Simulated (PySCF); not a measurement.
# CH4As (SMILES C[AsH]): levels of theory compared

We compute a comparison of 5 runs (U-r2SCAN/aug-cc-pVDZ, UB3LYP/aug-cc-pVDZ, UM06-L/aug-cc-pVDZ, USVWN5/aug-cc-pVDZ, UCCSD(T)/aug-cc-pVDZ) of CH4As. The job is set up through a Python script.

The results are computed with PySCF 2.14.0.

4 further runs of the same task are left out: 4 set aside as unsound or not needed.

### 1 The structure to begin with

The species is CH4As (6 atoms), meant as a doublet with charge 0. SMILES: `C[AsH]`. One bond was lengthened or shortened from a relaxed shape.

Bond lengths: C1–As2 2.262 Å, C1–H3 1.091 Å, C1–H4 1.090 Å, C1–H5 1.091 Å, As2–H6 1.530 Å. Angles: C1–As2–H6 94.2°, As2–C1–H3 110.4°, As2–C1–H4 109.1°, As2–C1–H5 110.4°, H3–C1–H4 109.2°, H3–C1–H5 108.6°, H4–C1–H5 109.2°.

### 2 A single-point energy at U-r2SCAN/aug-cc-pVDZ (run 1)

The input, run.py:

```python
from pyscf import gto, dft

mol = gto.M(
    atom='''
C     -0.022265    -0.436104    -0.711763
As     0.319400     0.121300     1.453800
H     -1.078665    -0.337204    -0.966963
H      0.288635    -1.468704    -0.867263
H      0.557035     0.215796    -1.367663
H     -0.200200     1.550100     1.283800
''',
    spin=1,
    max_memory=1860,
    verbose=3,
    charge=0,
    basis='aug-cc-pvdz',
)

myscf = dft.UKS(mol)
myscf.xc = 'r2scan'
myscf.conv_tol = 1e-10
myscf.grids.level = 5
myscf.kernel()
if not myscf.converged:
    myscf = myscf.newton().run(myscf.mo_coeff, myscf.mo_occ)

e_final = myscf.e_tot
print(f'total energy: {e_final:.8f} hartree')
```

Run with:

```sh
$ OMP_NUM_THREADS=1 python run.py
```

Standard output:

```text
WARN: HOMO -0.212839392498932 >= LUMO -0.212839392498931

converged SCF energy = -2276.27540936225  <S^2> = 0.75756265  2S+1 = 2.0075484
total energy: -2276.27540936 hartree
```

Wall time 63 s (1 thread of Arm Neoverse V2, shared host); peak memory 0.53 GiB.

### 3 A single-point energy at UB3LYP/aug-cc-pVDZ (run 2)

The input, run.py:

```python
from pyscf import gto, dft

mol = gto.Mole()
mol.atom = '''
C     -0.042075    -0.824117    -1.345037
As     0.603579     0.229224     2.747284
H     -2.038381    -0.637223    -1.827295
H      0.545441    -2.775448    -1.638890
H      1.052644     0.407795    -2.584509
H     -0.378323     2.929264     2.426030
'''
mol.verbose = 3
mol.spin = 1
mol.max_memory = 1860
mol.basis = 'aug-cc-pvdz'
mol.unit = 'bohr'
mol.build()

mf = dft.UKS(mol)
mf.xc = 'b3lyp'
mf.conv_tol = 1e-10
mf.grids.level = 5
mf.kernel()
if not mf.converged:
    mf = mf.newton().run(mf.mo_coeff, mf.mo_occ)

etot = mf.e_tot
print('E(%s) = %.9f' % ('B3LYP', etot))
```

Run with:

```sh
$ OMP_NUM_THREADS=1 python run.py
```

Standard output:

```text
WARN: HOMO -0.204136536926493 >= LUMO -0.204136536926492

converged SCF energy = -2276.36131782738  <S^2> = 0.7537987  2S+1 = 2.0037951
E(B3LYP) = -2276.361317827
```

Wall time 29 s (1 thread of Arm Neoverse V2, shared host); peak memory 0.49 GiB.

Runs 3 to 4 aren't shown in full; the table further down has their settings and results.

### 4 A single-point energy at UCCSD(T)/aug-cc-pVDZ (run 5)

The input, job.py:

```python
from pyscf import gto, cc

mol = gto.M(
    atom='''
C     -0.022265    -0.436104    -0.711763
As     0.319400     0.121300     1.453800
H     -1.078665    -0.337204    -0.966963
H      0.288635    -1.468704    -0.867263
H      0.557035     0.215796    -1.367663
H     -0.200200     1.550100     1.283800
''',
    verbose=3,
    charge=0,
    max_memory=1860,
    spin=1,
    basis='aug-cc-pvdz',
)

hf = mol.UHF()
hf.conv_tol = 1e-10
hf.kernel()
if not hf.converged:
    hf = hf.newton().run(hf.mo_coeff, hf.mo_occ)

mycc = cc.CCSD(hf, frozen=10)
mycc.kernel()
e_t = mycc.ccsd_t()
e_final = mycc.e_tot + e_t
print('Final energy', e_final)
```

Run with:

```sh
$ OMP_NUM_THREADS=1 python job.py
```

Standard output:

```text
converged SCF energy = -2274.33569952967  <S^2> = 0.77834214  2S+1 = 2.0281441
E(UCCSD) = -2274.648603850229  E_corr = -0.3129043205616542
UCCSD(T) correction = -0.0109706099362118
Final energy -2274.6595744601655
```

Wall time 3.5 min (1 thread of Arm Neoverse V2, shared host); peak memory 2.3 GiB.

### 5 Overview of the runs

| run | level | integration grid | frozen core orbitals | energy (Eh) | dipole moment (D) of the reference | HOMO energy (eV) | LUMO energy (eV) | wall time |
| --- | --- | --- | --- | --- | --- | --- | --- | --- |
| 1 | U-r2SCAN/aug-cc-pVDZ | 5 | – | -2276.275409 | 0.72 | -5.80 | -3.41 | 63 s |
| 2 | UB3LYP/aug-cc-pVDZ | 5 | – | -2276.361318 | 0.59 | -6.23 | -3.27 | 29 s |
| 3 | UM06-L/aug-cc-pVDZ | 5 | – | -2276.234968 | 0.54 | -5.50 | -3.78 | 62 s |
| 4 | USVWN5/aug-cc-pVDZ | 5 | – | -2272.626115 | 0.69 | -5.39 | -4.27 | 17 s |
| 5 | UCCSD(T)/aug-cc-pVDZ | – | 10 | -2274.659574 | 0.80 | -9.40 | 0.69 | 3.5 min |

### 6 Results

| quantity | value |
| --- | --- |
| run 5: total energy | -2274.65957 Eh |
| run 5: dipole moment (Hartree–Fock density) | 0.80 D |
| run 5: HOMO energy (Hartree–Fock orbitals) (highest over α and β) | -9.40 eV |
| run 5: LUMO energy (Hartree–Fock orbitals) (lowest over α and β) | 0.69 eV |
| run 5: correlation energy (10 core orbitals frozen) | -323.9 mEh |
| run 5: (T) correction | -10.97 mEh |
| run 5: ⟨S²⟩ of the reference determinant | 0.778 |
| run 5: T1 diagnostic | 0.012 |

What this shows: Over runs 1, 2, 3, 4 the dipole moment (its size) runs from 0.54 D (UM06-L/aug-cc-pVDZ) to 0.72 D (U-r2SCAN/aug-cc-pVDZ). Totals of different functionals can't be ranked against each other. All runs together took 6.4 min, the longest 3.5 min.
